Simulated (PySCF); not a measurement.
**Changing the system itself: SiTe⁺**

Aim: change spin, charge, geometry, field or solvent of SiTe⁺, one at a time, and compare with the base run.

The runs use PySCF 2.14.0; each script names its method and basis.

## (1) Where the work starts

SiTe⁺: 2 atoms, charge 1, spin multiplicity 2.

Bond lengths: Si1–Te2 2.282 Å.

## (2) The run that the others are compared with

File input.py:

```python
from pyscf import gto, dft

mol = gto.M(
    atom='Si 0 0 0; Te 0 0 2.282',
    basis='crenbl',
    ecp={'Si': 'crenbl', 'Te': 'crenbl'},
    charge=1,
    spin=1,
    verbose=3,
)
mf = dft.UKS(mol, xc='b3lyp5')
mf.kernel()
mf.dip_moment()
print('orbital energies (hartree):', [e[max(0, n-3):n+3].round(4) for e, n in zip(mf.mo_energy, mol.nelec)])
```

On the command line:

```bash
> OMP_NUM_THREADS=1 python input.py
```

Its log is not repeated here.

It gives: E(SCF) = -99.727042 Eh, ⟨S²⟩ = 0.766.

The bond length is a typed value, not an optimised one. The dipole of an ion depends on the origin.

## (3) Quartet

Run 1 changes spin (2S): 1 → 3.

Changes to input.py since step 2:

```diff
@@ -7,3 +7,3 @@
     charge=1,
-    spin=1,
+    spin=3,
     verbose=3,
```

On the command line:

```bash
> OMP_NUM_THREADS=1 python input.py
```

Standard output:

```text
WARN: HOMO -0.34240919472523 >= LUMO -0.673231923923737

WARN: HOMO -0.27035239546176 >= LUMO -0.419239882192518

WARN: HOMO -0.292410384113693 >= LUMO -0.484737356400494

WARN: HOMO -0.406826709605001 >= LUMO -0.416942056900686

WARN: HOMO -0.405565625250288 >= LUMO -0.414008359741912

WARN: HOMO -0.402424413764923 >= LUMO -0.414721704855436

WARN: HOMO -0.400930888258006 >= LUMO -0.414379552129557

WARN: HOMO -0.401257858487401 >= LUMO -0.414438535829702

WARN: HOMO -0.401231398739894 >= LUMO -0.414368783659905

WARN: HOMO -0.401235865630421 >= LUMO -0.414380386787575

WARN: HOMO -0.401226758005622 >= LUMO -0.414377269607098

WARN: HOMO -0.401228407593537 >= LUMO -0.414378423342221

WARN: HOMO -0.401228515293476 >= LUMO -0.41437802300014

converged SCF energy = -99.648168352665  <S^2> = 3.7553855  2S+1 = 4.0026918

WARN: System has nonzero charge 1; the dipole moment is origin-dependent.
Location of origin: [0. 0. 0.]

Dipole moment(X, Y, Z, Debye): -0.00000,  0.00000,  5.95399
orbital energies (hartree): [array([-0.5267, -0.4989, -0.4012, -0.3313, -0.2103, -0.0301]), array([-0.8776, -0.6398, -0.482 , -0.4144, -0.4085, -0.3017])]
```

Wall time 3.2 s (1 thread of Intel Xeon Platinum 8488C, shared host).

Result: E(SCF) = -99.648168 Eh (+2.1463 eV), ⟨S²⟩ = 3.755.

This is not the lowest spin state: the same input with spin=1 ends 2.15 eV lower.

## (4) Electric field 0.001 a.u.

Run 2 changes electric field: none → 0.001 a.u.

Changes to input.py since step 2:

```diff
@@ -11,2 +11,7 @@
 mf = dft.UKS(mol, xc='b3lyp5')
+field = 0.001  # electric field along z, atomic units
+h = mf.get_hcore() + field*mol.intor('int1e_r')[2]
+mf.get_hcore = lambda *args: h
+e_nuc = mol.energy_nuc() - field*mol.atom_charges() @ mol.atom_coords()[:, 2]
+mf.energy_nuc = lambda *args: e_nuc
 mf.kernel()
```

On the command line:

```bash
> OMP_NUM_THREADS=1 python input.py
```

Standard output:

```text
WARN: HOMO -0.538386242409626 >= LUMO -0.538386242409627

converged SCF energy = -99.7289769250941  <S^2> = 0.76546145  2S+1 = 2.0154021

WARN: System has nonzero charge 1; the dipole moment is origin-dependent.
Location of origin: [0. 0. 0.]

Dipole moment(X, Y, Z, Debye):  0.00000,  0.00000,  5.02778
orbital energies (hartree): [array([-0.5238, -0.4833, -0.4833, -0.33  , -0.33  , -0.2021]), array([-0.6586, -0.4783, -0.4783, -0.4247, -0.3151, -0.3151])]
```

Run time: 3.2 s. Hardware: 1 thread of Intel Xeon Platinum 8488C, shared host.

This run: E(SCF) = -99.728977 Eh, ⟨S²⟩ = 0.765.

## (5) Bond 3.423 Å

Run 3 changes bond length: 2.282 Å → 3.423 Å.

Changes to input.py since step 2:

```diff
@@ -3,3 +3,3 @@
 mol = gto.M(
-    atom='Si 0 0 0; Te 0 0 2.282',
+    atom='Si 0 0 0; Te 0 0 3.423',
     basis='crenbl',
```

On the command line:

```bash
> OMP_NUM_THREADS=1 python input.py
```

Standard output:

```text
WARN: HOMO -0.597861016646502 >= LUMO -0.597861016646503

WARN: HOMO -0.387524554626073 >= LUMO -0.387524554626072

WARN: HOMO -0.380128247864215 >= LUMO -0.379238918535511

converged SCF energy = -99.6895104803196  <S^2> = 0.82510126  2S+1 = 2.0737418

WARN: System has nonzero charge 1; the dipole moment is origin-dependent.
Location of origin: [0. 0. 0.]

Dipole moment(X, Y, Z, Debye): -0.00000,  0.00000,  5.31358
orbital energies (hartree): [array([-0.4464, -0.4446, -0.4098, -0.3553, -0.3521, -0.3146]), array([-0.6851, -0.4388, -0.4074, -0.3587, -0.3432, -0.3315])]
```

Run time: 4.6 s. Hardware: 1 thread of Intel Xeon Platinum 8488C, shared host.

Result: E(SCF) = -99.689510 Eh (+1.0213 eV), ⟨S²⟩ = 0.825.

## (6) Electric field 0.01 a.u.

Run 4 changes electric field: none → 0.01 a.u.

Changes to input.py since step 2:

```diff
@@ -11,2 +11,7 @@
 mf = dft.UKS(mol, xc='b3lyp5')
+field = 0.01  # electric field along z, atomic units
+h = mf.get_hcore() + field*mol.intor('int1e_r')[2]
+mf.get_hcore = lambda *args: h
+e_nuc = mol.energy_nuc() - field*mol.atom_charges() @ mol.atom_coords()[:, 2]
+mf.energy_nuc = lambda *args: e_nuc
 mf.kernel()
```

On the command line:

```bash
> OMP_NUM_THREADS=1 python input.py
```

Standard output:

```text
WARN: HOMO -0.530300073056672 >= LUMO -0.530300073056676

converged SCF energy = -99.7503035289191  <S^2> = 0.76458637  2S+1 = 2.0145336

WARN: System has nonzero charge 1; the dipole moment is origin-dependent.
Location of origin: [0. 0. 0.]

Dipole moment(X, Y, Z, Debye):  0.00000, -0.00000,  7.02411
orbital energies (hartree): [array([-0.5048, -0.4626, -0.4626, -0.3113, -0.3113, -0.1825]), array([-0.6378, -0.4573, -0.4573, -0.4074, -0.2979, -0.2979])]
```

It took 3.5 s on 1 thread of Intel Xeon Platinum 8488C, shared host.

Result: E(SCF) = -99.750304 Eh, ⟨S²⟩ = 0.765.

## (7) All runs together

```tsv
run	E(SCF) (hartree)	from base (eV)
base	-99.727042	0
quartet	-99.648168	+2.1463
electric field 0.001 a.u.	-99.728977	not comparable
bond 3.423 Å	-99.689510	+1.0213
electric field 0.01 a.u.	-99.750304	not comparable
```

**Reading.** Of the runs whose energies can be compared, “quartet” moves the SCF energy most (+2.146 eV). The quartet solution found lies 2.15 eV above the base doublet at this geometry and level.
